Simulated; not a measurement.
# SnGe2O3: one candidate of a structure search, part 2 of 4

Aim: relax a trial structure of SnGe2O3 and see where it ends.

DFT PBE, scalar-relativistic, plane waves, PAW. Earlier steps stand in the parts before.

**3. Rough relaxation on the coarse mesh**

Contents of input.yaml:

```yaml
crystal:
  lattice:
    - [3.66143198, 0.0, 0.0]
    - [0.0, 3.66143198, 0.0]
    - [0.0, 0.0, 13.99799355]
  atoms:
    - { symbol: Sn, position: [0.5, 0.0, 0.24563333] }
    - { symbol: Sn, position: [0.0, 0.5, 0.75436667] }
    - { symbol: Ge, position: [0.5, 0.0, 0.9123] }
    - { symbol: Ge, position: [0.5, 0.0, 0.57896667] }
    - { symbol: Ge, position: [0.0, 0.5, 0.0877] }
    - { symbol: Ge, position: [0.0, 0.5, 0.42103333] }
    - { symbol: O, position: [0.0, 0.0, 0.83333333] }
    - { symbol: O, position: [0.0, 0.0, 0.16666667] }
    - { symbol: O, position: [0.0, 0.0, 0.5] }
    - { symbol: O, position: [0.5, 0.5, 0.83333333] }
    - { symbol: O, position: [0.5, 0.5, 0.16666667] }
    - { symbol: O, position: [0.5, 0.5, 0.5] }
basis:
  ecutwfc: 420
kpoints:
  mp_grid: { grid: [6, 6, 2] }
hamiltonian:
  xc: pbe
scf:
  occupations: { method: gaussian, width: 0.1 }
  lower_state_search: "off"
output:
  forces: true
  stress: true
  eigenvalues: true
relax:
  adjacent_minimum: "off"
  f_tol: 0.04
  max_steps: 70
  cell: { stress_tol: 0.4 }
```

On the command line:

```bash
> dft run input.yaml --threads 1 --pin off --max-ram 2560MiB --backend cpu --events-out ev --progress --plain --runs-dir out
```

Output:

```text
Warning: RAYON_NUM_THREADS=1 ignored (pool sized by the plan → 1); use --threads N
Engine: dft, x86_64-unknown-linux-gnu
Pseudopotentials: kind: paw
Pseudopotential: Sn, paw, valence charge 14, recommended cutoff 420 eV (normal), Sn.paw
Pseudopotential: Ge, paw, valence charge 14, recommended cutoff 420 eV (normal), Ge.paw
Pseudopotential: O, paw, valence charge 6, recommended cutoff 420 eV (normal), O.paw
Functional definition: PBE
  parameter kappa = 0.804
  parameter beta = 0.06672455060314922
  exchange = pbe_x(kappa = kappa, mu = beta*pi^2/3)
  correlation = pbe_c(beta = beta)
Crystal: 12 atoms, lattice volume = 187.658 Å³
Basis set: ecut = 420 eV, 3663 PW (Γ), exchange–correlation on 50×50×192 points (8 copies of the dense FFT grid, shifted against one another)
Bands: 72, of which v1, the nominal top of the filled ones, is band 60 counted from 1 (59 counted from 0)
Symmetry: 16 space group operations
Space group: P4/nmm (ITA 129), of the structure as read, at distance tolerance 5.7e-5 Å
k-points: 20 of 72
Non-local potential: Sn, projectors of the file, l = 0: 2, l = 1: 2, l = 2: 2, l = 3: 2
Non-local potential: Ge, projectors of the file, l = 0: 2, l = 1: 2, l = 2: 3, l = 3: 1
Non-local potential: O, projectors of the file, l = 0: 2, l = 1: 2, l = 2: 1
PAW form: soft (Blöchl's): semilocal exchange-correlation on the pseudo side does not see the compensation charge
PAW one-centre angular grid: Sn, 590 points (default); XC on 64 Gauss nodes
PAW one-centre angular grid: Ge, 590 points (default); XC on 64 Gauss nodes
PAW one-centre angular grid: O, 110 points (default); XC on 64 Gauss nodes
Initial density: superposition of atomic densities (neutral atoms: chi_scale 0, normalization atom), corrected by the library's trained network
Initial wavefunctions: pseudopotential atomic-orbital guess
Functional: x = pbe(κ = 0.804, μ = 0.2195149727645171), c = pbe(β = 0.06672455060314922)
SCF iter   1: F=—  HF=-32630.940319 eV  |F-HF|=—  |Δ(HF+E_count)|=         —  Δρ=3.79e-3  dr2=5.18e-2  ethr=1.77e-3  ⟨swp⟩=5.8  Hψ=5468  notcnv=0  defer=3
preconditioner: auto → Resta (q_TF=auto, 2.532 Å⁻¹)  ε∞=3.3  [insulator: Δε(μ)=0.301 eV  Ē_g=19.394 eV  σ=0.100 eV  W_gap=0.96  n_scr=58 (ndim 8)  ℏωp=29.7 eV  f_vac=0.024  D(μ)=0.13/eV (n_scr^D=0)  ε∞_Penn≈3.3]
SCF iter   2: F=—  HF=-32630.932889 eV  |F-HF|=—  |Δ(HF+E_count)|=   7.43e-3  Δρ=1.94e-3  dr2=6.66e-3  ethr=4.31e-5  ⟨swp⟩=2.0  Hψ=2043  notcnv=0  defer=3
SCF iter   3: F=—  HF=-32630.932613 eV  |F-HF|=—  |Δ(HF+E_count)|=   2.76e-4  Δρ=1.04e-3  dr2=2.10e-3  ethr=5.55e-6  ⟨swp⟩=2.0  Hψ=1870  notcnv=0  defer=3
SCF iter   4: F=—  HF=-32630.932656 eV  |F-HF|=—  |Δ(HF+E_count)|=   4.26e-5  Δρ=3.62e-4  dr2=2.93e-4  ethr=1.75e-6  ⟨swp⟩=2.0  Hψ=1855  notcnv=0  defer=3
SCF iter   5: F=—  HF=-32630.932696 eV  |F-HF|=—  |Δ(HF+E_count)|=   4.03e-5  Δρ=1.45e-4  dr2=3.55e-5  ethr=2.44e-7  ⟨swp⟩=2.0  Hψ=1855  notcnv=0  defer=3
SCF iter   6: F=—  HF=-32630.932520 eV  |F-HF|=—  |Δ(HF+E_count)|=   1.76e-4  Δρ=6.15e-5  dr2=5.20e-6  ethr=2.96e-8  ⟨swp⟩=2.0  Hψ=2522  notcnv=0  defer=3
SCF iter   7: F=—  HF=-32630.932524 eV  |F-HF|=—  |Δ(HF+E_count)|=   4.27e-6  Δρ=2.05e-5  dr2=6.64e-7  ethr=4.33e-9  ⟨swp⟩=2.0  Hψ=1818  notcnv=0  defer=3
SCF iter   8: F=-32630.932524 eV  HF=-32630.932524 eV  |F-HF|=6.57e-8  |Δ(HF+E_count)|=   2.00e-7  Δρ=5.63e-6  dr2=5.50e-8  ethr=8.33e-11  ⟨swp⟩=8.1  Hψ=6804  notcnv=0
SCF 1 converged in 8 iterations: F = -32630.932524 eV  dr2 = 5.50e-8
relax step   1: F+E_penalty+E_count = -32630.93252436 eV  Δ(F+E_penalty+E_count) = +0.000e0 eV  max|allowed force component| = 2.114e0 eV/Å  Δτ_max = 0.0000 Å  P = +2.550 GPa  Ω = 187.658 Å³  (8 SCF iters, dr2 threshold 1.00e-7 eV, accepted)
Crystal: 12 atoms, lattice volume = 202.402 Å³
Basis set: ecut = 420 eV, 3921 PW (Γ), exchange–correlation on 50×50×192 points (8 copies of the dense FFT grid, shifted against one another)
Initial density: handed on by an earlier stage of this run
Initial wavefunctions: those handed on with the density
iter 1 solved again at ethr=2.87e-4 eV; its pass at ethr=3.10e-3 eV (dr2=3.44e-1 eV) is discarded
SCF iter   1: F=—  HF=-32631.373950 eV  |F-HF|=—  |Δ(HF+E_count)|=         —  Δρ=1.67e-2  dr2=3.47e-1  ethr=2.87e-4  ⟨swp⟩=1.2  Hψ=7002  notcnv=0
preconditioner: auto → Resta (q_TF=auto, 2.501 Å⁻¹)  ε∞=3.2  [insulator: Δε(μ)=1.209 eV  Ē_g=19.443 eV  σ=0.100 eV  W_gap=1.00  n_scr=58 (ndim 8)  ℏωp=28.6 eV  f_vac=0.048  D(μ)=0.00/eV (n_scr^D=0)  ε∞_Penn≈3.2]
SCF iter   2: F=—  HF=-32631.317424 eV  |F-HF|=—  |Δ(HF+E_count)|=   5.65e-2  Δρ=8.11e-3  dr2=6.81e-2  ethr=2.87e-4  ⟨swp⟩=2.0  Hψ=2464  notcnv=0
SCF iter   3: F=—  HF=-32631.319626 eV  |F-HF|=—  |Δ(HF+E_count)|=   2.20e-3  Δρ=3.05e-3  dr2=1.54e-2  ethr=5.67e-5  ⟨swp⟩=2.0  Hψ=2797  notcnv=0
SCF iter   4: F=—  HF=-32631.319022 eV  |F-HF|=—  |Δ(HF+E_count)|=   6.04e-4  Δρ=1.07e-3  dr2=2.56e-3  ethr=1.29e-5  ⟨swp⟩=2.0  Hψ=2234  notcnv=0  defer=3
SCF iter   5: F=—  HF=-32631.319199 eV  |F-HF|=—  |Δ(HF+E_count)|=   1.77e-4  Δρ=3.28e-4  dr2=2.28e-4  ethr=2.14e-6  ⟨swp⟩=2.0  Hψ=1902  notcnv=0  defer=3
SCF iter   6: F=—  HF=-32631.319290 eV  |F-HF|=—  |Δ(HF+E_count)|=   9.10e-5  Δρ=1.66e-4  dr2=5.09e-5  ethr=1.90e-7  ⟨swp⟩=2.0  Hψ=2520  notcnv=0  defer=3
SCF iter   7: F=—  HF=-32631.319307 eV  |F-HF|=—  |Δ(HF+E_count)|=   1.65e-5  Δρ=6.74e-5  dr2=9.51e-6  ethr=4.24e-8  ⟨swp⟩=2.0  Hψ=2184  notcnv=0  defer=3
SCF iter   8: F=—  HF=-32631.319313 eV  |F-HF|=—  |Δ(HF+E_count)|=   6.73e-6  Δρ=2.54e-5  dr2=1.78e-6  ethr=7.92e-9  ⟨swp⟩=2.0  Hψ=2491  notcnv=0  defer=3
SCF iter   9: F=-32631.319314 eV  HF=-32631.319314 eV  |F-HF|=1.79e-7  |Δ(HF+E_count)|=   7.68e-7  Δρ=7.51e-6  dr2=1.53e-7  ethr=1.00e-9  ⟨swp⟩=9.2  Hψ=5829  notcnv=0
SCF 2 converged in 9 iterations: F = -32631.319314 eV  dr2 = 1.53e-7
relax step   2: F+E_penalty+E_count = -32631.31931429 eV  Δ(F+E_penalty+E_count) = -3.868e-1 eV  max|allowed force component| = 5.190e-1 eV/Å  Δτ_max = 0.1926 Å  P = -0.552 GPa  Ω = 202.402 Å³  energy of the carried Pulay correction = -4.075e-2 eV  (9 SCF iters, dr2 threshold 1.20e-6 eV, accepted)
Crystal: 12 atoms, lattice volume = 194.535 Å³
Basis set: ecut = 420 eV, 3807 PW (Γ), exchange–correlation on 50×50×192 points (8 copies of the dense FFT grid, shifted against one another)
iter 1 solved again at ethr=2.08e-4 eV; its pass at ethr=3.10e-3 eV (dr2=2.49e-1 eV) is discarded
SCF iter   1: F=—  HF=-32631.465814 eV  |F-HF|=—  |Δ(HF+E_count)|=         —  Δρ=1.45e-2  dr2=2.54e-1  ethr=2.08e-4  ⟨swp⟩=1.8  Hψ=6728  notcnv=0
preconditioner: auto → Resta (q_TF=auto, 2.517 Å⁻¹)  ε∞=3.3  [insulator: Δε(μ)=1.038 eV  Ē_g=19.350 eV  σ=0.100 eV  W_gap=1.00  n_scr=58 (ndim 8)  ℏωp=29.2 eV  f_vac=0.031  D(μ)=0.00/eV (n_scr^D=0)  ε∞_Penn≈3.3]
SCF iter   2: F=—  HF=-32631.420515 eV  |F-HF|=—  |Δ(HF+E_count)|=   4.53e-2  Δρ=7.14e-3  dr2=4.92e-2  ethr=2.08e-4  ⟨swp⟩=2.0  Hψ=2475  notcnv=0
SCF iter   3: F=—  HF=-32631.420681 eV  |F-HF|=—  |Δ(HF+E_count)|=   1.66e-4  Δρ=3.30e-3  dr2=1.67e-2  ethr=4.10e-5  ⟨swp⟩=2.0  Hψ=2295  notcnv=0
SCF iter   4: F=—  HF=-32631.418904 eV  |F-HF|=—  |Δ(HF+E_count)|=   1.78e-3  Δρ=8.24e-4  dr2=1.16e-3  ethr=1.39e-5  ⟨swp⟩=2.0  Hψ=2105  notcnv=0
SCF iter   5: F=—  HF=-32631.419139 eV  |F-HF|=—  |Δ(HF+E_count)|=   2.35e-4  Δρ=3.26e-4  dr2=2.20e-4  ethr=9.66e-7  ⟨swp⟩=2.0  Hψ=1828  notcnv=0
SCF iter   6: F=—  HF=-32631.419157 eV  |F-HF|=—  |Δ(HF+E_count)|=   1.80e-5  Δρ=1.65e-4  dr2=5.83e-5  ethr=1.84e-7  ⟨swp⟩=2.0  Hψ=1926  notcnv=0
SCF iter   7: F=—  HF=-32631.419157 eV  |F-HF|=—  |Δ(HF+E_count)|=   1.55e-7  Δρ=3.94e-5  dr2=4.21e-6  ethr=4.86e-8  ⟨swp⟩=2.0  Hψ=1905  notcnv=0
SCF iter   8: F=-32631.419161 eV  HF=-32631.419161 eV  |F-HF|=1.18e-7  |Δ(HF+E_count)|=   3.57e-6  Δρ=1.38e-5  dr2=4.84e-7  ethr=1.00e-9  ⟨swp⟩=9.8  Hψ=6191  notcnv=0
SCF 3 converged in 8 iterations: F = -32631.419161 eV  dr2 = 4.84e-7
relax step   3: F+E_penalty+E_count = -32631.41916080 eV  Δ(F+E_penalty+E_count) = -9.985e-2 eV  max|allowed force component| = 2.552e-1 eV/Å  Δτ_max = 0.1928 Å  P = -0.435 GPa  Ω = 194.535 Å³  energy of the carried Pulay correction = -1.940e-2 eV  (8 SCF iters, dr2 threshold 1.20e-6 eV, accepted)
[... 11 lines left out ...]
relax step   4: F+E_penalty+E_count = -32631.42322999 eV  Δ(F+E_penalty+E_count) = -4.069e-3 eV  max|allowed force component| = 6.101e-2 eV/Å  Δτ_max = 0.0213 Å  P = +0.136 GPa  Ω = 194.540 Å³  energy of the carried Pulay correction = -1.941e-2 eV  (6 SCF iters, dr2 threshold 1.20e-6 eV, accepted)
[... 10 lines left out ...]
relax step   5: F+E_penalty+E_count = -32631.42321499 eV  Δ(F+E_penalty+E_count) = +1.500e-5 eV  max|allowed force component| = 3.224e-2 eV/Å  Δτ_max = 0.0122 Å  P = -0.008 GPa  Ω = 194.630 Å³  energy of the carried Pulay correction = -1.966e-2 eV  (6 SCF iters, dr2 threshold 2.33e-7 eV, accepted)
Initial wavefunctions: pseudopotential atomic-orbital guess (no wavefunctions were taken with the density)
iter 1 solved again at ethr=1.36e-7 eV; its pass at ethr=3.10e-3 eV (dr2=1.64e-4 eV) is discarded
SCF iter   1: F=—  HF=-32631.424901 eV  |F-HF|=—  |Δ(HF+E_count)|=         —  Δρ=8.83e-4  dr2=7.17e-5  ethr=1.36e-7  ⟨swp⟩=3.0  Hψ=8739  notcnv=0
preconditioner: auto → Resta (q_TF=auto, 2.517 Å⁻¹)  ε∞=3.3  [insulator: Δε(μ)=1.101 eV  Ē_g=19.394 eV  σ=0.100 eV  W_gap=1.00  n_scr=58 (ndim 8)  ℏωp=29.2 eV  f_vac=0.031  D(μ)=0.00/eV (n_scr^D=0)  ε∞_Penn≈3.3]
SCF iter   2: F=—  HF=-32631.440911 eV  |F-HF|=—  |Δ(HF+E_count)|=   1.60e-2  Δρ=4.46e-4  dr2=2.98e-5  ethr=5.97e-8  ⟨swp⟩=2.0  Hψ=2040  notcnv=0
SCF iter   3: F=—  HF=-32631.445045 eV  |F-HF|=—  |Δ(HF+E_count)|=   4.13e-3  Δρ=2.17e-4  dr2=3.32e-6  ethr=2.48e-8  ⟨swp⟩=2.0  Hψ=1896  notcnv=0
SCF iter   4: F=—  HF=-32631.446317 eV  |F-HF|=—  |Δ(HF+E_count)|=   1.27e-3  Δρ=1.10e-5  dr2=1.60e-7  ethr=2.77e-9  ⟨swp⟩=2.0  Hψ=1960  notcnv=0
SCF iter   5: F=—  HF=-32631.446317 eV  |F-HF|=—  |Δ(HF+E_count)|=   3.03e-7  Δρ=3.85e-6  dr2=3.46e-8  ethr=1.33e-10  ⟨swp⟩=2.0  Hψ=2640  notcnv=0
SCF iter   6: F=—  HF=-32631.446317 eV  |F-HF|=—  |Δ(HF+E_count)|=   2.69e-8  Δρ=2.30e-6  dr2=1.32e-8  ethr=6.40e-12  ⟨swp⟩=5.5  Hψ=4790  notcnv=0
SCF iter   7: F=-32631.446317 eV  HF=-32631.446317 eV  |F-HF|=3.64e-11  |Δ(HF+E_count)|=   8.81e-9  Δρ=1.10e-6  dr2=3.14e-9  ethr=6.40e-12  ⟨swp⟩=4.3  Hψ=4028  notcnv=0
SCF 6 converged in 7 iterations: F = -32631.446317 eV  dr2 = 3.14e-9
relax step   6: F+E_penalty+E_count = -32631.44631693 eV  Δ(F+E_penalty+E_count) = -2.310e-2 eV  max|allowed force component| = 3.256e-2 eV/Å  Δτ_max = 0.0000 Å  P = +0.171 GPa  Ω = 194.630 Å³  stress off target by 2.02e-1 GPa  SCF on the basis re-selected at this cell (its energy is not comparable with the rows above)  (7 SCF iters)
basis re-selected at this cell: Δ(F+E_penalty+E_count) = -2.310e-2 eV, ΔP = +0.179 GPa vs the last step (what re-selecting the basis moved, of the pressure what is left beyond the Pulay correction that the steps carried, after the strain that the cell walked since its last selection, with what the two solves' SCF thresholds leave and, on support functions, any second-order correction that the steps lacked; it is no measure of the basis error at this ecutwfc). This SCF's stress stands 2.02e-1 GPa from its target on what of the cell is left free (relax.cell.stress_tol is 4.00e-1 GPa) and its largest allowed force component is 3.26e-2 eV/Å (relax.f_tol is 4.00e-2 eV/Å): within both
SCF converged after 7 iterations
Free energy (F): -32631.446317 eV
Harris-Foulkes:  -32631.446317 eV  (|F-HF|=3.64e-11)
Internal energy: -32631.446317 eV  (E = F + TS)
E sigma→0 (E₀):  -32631.446317 eV
Fermi energy:    8.676473 eV
--- Per-component energies (eV) ---
  E_band       = -853.763851
  E_kinetic    = 1860.878994
  E_local      = -14190.274836  (includes V_loc(G=0)·N_el)
  E_nonlocal   = 1885.472399
  E_hartree    = 6374.542585
  E_xc         = -1507.320005
  E_vxc        = -1011.011793  (∫ρ·V_xc dr)
  E_paw        = -17285.585456  (= ΣΔE_a)
  E_vpaw       = -2147.932391  (= ΣTr[D̂ρ^β])
  E_aug_tail   = 0.015320  (compensation charges beyond the density's cutoff)
  E_ewald      = -9769.175318
  E_smearing   = -0.000000  (= −TS)
  E_closure    = 0.000000  (closes the sum)
  Σ components = -32631.446317   (vs F -32631.446317, Δ=0.00e0)
--- Forces (eV/Å), atoms counted from 1 ---
  atom   1  Sn     0.00000000     0.00000000    -0.00560893
  atom   2  Sn    -0.00000000     0.00000000     0.00560893
  atom   3  Ge    -0.00000000     0.00000000    -0.03255749
  atom   4  Ge     0.00000000     0.00000000    -0.00056069
  atom   5  Ge     0.00000000     0.00000000     0.03255749
  atom   6  Ge    -0.00000000     0.00000000     0.00056069
  atom   7  O      0.00000000     0.00000000     0.01142426
  atom   8  O      0.00000000     0.00000000    -0.01142426
  atom   9  O      0.00000000     0.00000000     0.00000000
  atom  10  O     -0.00000000     0.00000000     0.01142426
  atom  11  O      0.00000000     0.00000000    -0.01142426
  atom  12  O     -0.00000000     0.00000000    -0.00000000
  max |Σ_I F_I| component: 5.38e-17 eV/Å
--- Stress (GPa, compression-positive) ---
        0.202378       0.000000       0.000000
        0.000000       0.202378       0.000000
        0.000000       0.000000       0.106973
  P = ⅓ Tr σ = 0.1706 GPa (1.706 kbar)
--- Band table (eV; the first three rows and the last of 20) ---
  k-point 0: bands = ["-16.4503", "-16.3443", "-16.3333", "-16.3198", "-16.3198", "-16.3138", "-16.2907", "-16.2865", "-16.2865", "-16.2845", "-16.2811", "-16.2778", "-16.2139", "-16.2106", "-16.2000", "-16.2000", "-16.1929", "-16.1929", "-16.1816", "-16.1774", "-13.0704", "-13.0703", "-12.7694", "-12.7694", "-12.7502", "-12.7502", "-12.7501", "-12.7501", "-12.7217", "-12.7214", "-11.9903", "-11.6902", "-11.6724", "-9.3522", "-8.9312", "-8.9297", "-0.7236", "-0.5146", "0.4888", "1.7300", "1.7300", "2.0129", "2.2599", "2.2599", "2.3053", "2.3053", "4.0276", "4.1479", "5.0604", "5.2178", "5.2265", "5.2265", "5.2755", "5.6997", "5.6997", "5.7015", "5.7015", "7.2258", "7.5102", "7.8850", "9.4764", "9.9693", "10.8157", "12.0109", "12.0109", "12.1518", "12.2108", "12.2108", "12.7737", "12.9461", "13.7559", "13.7559"]
  k-point 1: bands = ["-16.4503", "-16.3443", "-16.3333", "-16.3198", "-16.3198", "-16.3138", "-16.2907", "-16.2865", "-16.2865", "-16.2845", "-16.2811", "-16.2778", "-16.2139", "-16.2106", "-16.2000", "-16.2000", "-16.1929", "-16.1929", "-16.1816", "-16.1774", "-13.0703", "-13.0703", "-12.7694", "-12.7694", "-12.7501", "-12.7501", "-12.7501", "-12.7501", "-12.7217", "-12.7214", "-11.9903", "-11.6907", "-11.6719", "-9.3522", "-8.9312", "-8.9297", "-0.8495", "-0.1199", "0.0854", "1.7300", "1.7300", "2.2581", "2.2581", "2.3069", "2.3069", "2.5751", "3.0130", "4.8965", "5.0596", "5.2217", "5.2265", "5.2265", "5.2722", "5.6994", "5.6994", "5.7017", "5.7017", "6.7756", "7.8139", "7.8592", "9.4813", "10.1456", "10.6081", "11.8384", "11.8384", "12.1705", "12.6426", "12.8132", "12.8132", "12.8892", "12.8892", "13.1447"]
  k-point 2: bands = ["-16.4422", "-16.3443", "-16.3346", "-16.3261", "-16.3187", "-16.3076", "-16.2999", "-16.2881", "-16.2870", "-16.2784", "-16.2757", "-16.2736", "-16.2149", "-16.2120", "-16.2064", "-16.2002", "-16.1993", "-16.1930", "-16.1792", "-16.1752", "-13.0541", "-13.0541", "-12.8241", "-12.8236", "-12.7746", "-12.7746", "-12.7491", "-12.7491", "-12.7095", "-12.7093", "-11.8216", "-11.4661", "-11.4494", "-9.5253", "-9.0873", "-9.0846", "-0.6389", "-0.4020", "0.3672", "1.8007", "1.8491", "1.9205", "2.3201", "2.3692", "2.4445", "2.4873", "3.2278", "3.5365", "4.7794", "4.9138", "4.9297", "4.9382", "5.3135", "5.4238", "5.4258", "5.8211", "5.8962", "7.4387", "7.6799", "8.0988", "10.2477", "10.4159", "10.7822", "11.0515", "11.7206", "12.0326", "12.2763", "12.4765", "13.4811", "13.5738", "13.8085", "13.9019"]
  k-point 19: bands = ["-16.3842", "-16.3842", "-16.3337", "-16.3337", "-16.3315", "-16.3315", "-16.2807", "-16.2807", "-16.2706", "-16.2706", "-16.2305", "-16.2305", "-16.2214", "-16.2214", "-16.2214", "-16.2214", "-16.2196", "-16.2196", "-16.1677", "-16.1677", "-12.9807", "-12.9807", "-12.9801", "-12.9801", "-12.8156", "-12.8156", "-12.7660", "-12.7660", "-12.6749", "-12.6749", "-10.4343", "-10.4343", "-9.9209", "-9.9209", "-9.9120", "-9.9120", "-1.5219", "-1.5219", "-1.3015", "-1.3015", "-0.2161", "-0.2161", "3.1036", "3.1036", "3.3985", "3.3985", "3.4529", "3.4529", "5.7340", "5.7340", "6.1287", "6.1287", "6.2030", "6.2030", "6.3389", "6.3389", "6.5503", "6.5503", "6.6460", "6.6460", "9.5172", "9.5172", "9.7483", "9.7483", "11.6990", "11.6990", "12.7555", "12.7555", "13.4408", "13.4408", "13.8410", "13.8410"]
--- Relaxed structure (5 steps of the walk, 5 accepted, 1 SCFs on fresh bases) ---
  F+E_penalty+E_count = -32631.44631693 eV   max|allowed force component| = 3.256e-2 eV/Å   (the final SCF, on the basis selected at the relaxed cell)
  cell:  # Å, volume = 194.6300 Å³
    - [3.707620559446702, 1.5165210967329934e-33, 0.0]
    - [1.5165210967329934e-33, 3.707620559446702, 0.0]
    - [0.0, 0.0, 14.15856379817445]
  atoms:
    - { symbol: Sn, position: [0.5, 9.643417067411778e-35, 0.24748096915598833] }
    - { symbol: Sn, position: [3.2875285457085625e-34, 0.5, 0.7525190308440118] }
    - { symbol: Ge, position: [0.5, -8.766742788556228e-36, 0.9104134931344068] }
    - { symbol: Ge, position: [0.5, 1.7533485577112327e-35, 0.5707793788288585] }
    - { symbol: Ge, position: [-9.205079927983979e-35, 0.5, 0.08958650686559358] }
    - { symbol: Ge, position: [-4.6025399639919886e-34, 0.5, 0.42922062117114157] }
    - { symbol: O, position: [3.287528545708563e-34, -8.766742788556168e-36, 0.8383983406685318] }
    - { symbol: O, position: [2.2355194110818225e-34, -8.766742788556168e-36, 0.16160165933146836] }
    - { symbol: O, position: [-9.205079927983976e-35, -8.766742788556166e-36, 0.5000000000000001] }
    - { symbol: O, position: [0.5, 0.5, 0.8383983406685318] }
    - { symbol: O, position: [0.5, 0.5, 0.16160165933146836] }
    - { symbol: O, position: [0.5, 0.5, 0.5000000000000001] }
```

Wall time 1.8 min (1 thread of Intel Xeon Platinum 8259CL at 2.50GHz (Skylake/Cascade Lake), shared host); peak memory 0.62 GiB.

Step by step:

| step | energy from step 1 (eV/cell) | largest force component (eV/Å) | pressure (GPa) | volume (Å³) |
| --- | --- | --- | --- | --- |
| 1 | 0.0000 | 2.1144 | 2.55 | 187.66 |
| 2 | -0.3868 | 0.5190 | -0.55 | 202.40 |
| 3 | -0.4866 | 0.2552 | -0.43 | 194.54 |
| 4 | -0.4907 | 0.0610 | 0.14 | 194.54 |
| 5 | -0.4907 | 0.0322 | -0.01 | 194.63 |
| 6 | -0.5138 | 0.0326 | 0.17 | 194.63 |

Step 1 is the start. Step 6 repeats the geometry before it on a plane-wave basis chosen anew for that cell, so its energy need not be comparable with the rows above.

|  | before | after | change |
| --- | --- | --- | --- |
| a (Å) | 3.661 | 3.708 | +1.3 % |
| b (Å) | 3.661 | 3.708 | +1.3 % |
| c (Å) | 13.998 | 14.159 | +1.1 % |
| volume (Å³/atom) | 15.64 | 16.22 | +3.7 % |
| shortest distance (Å) | 2.139 | 2.107 | -1.5 % |
| space group (0.01 Å) | P4/nmm | P4/nmm | same |

The run keeps the 16 symmetry operations of the start, so it could not have lowered the symmetry.

[end of part 2 of 4]
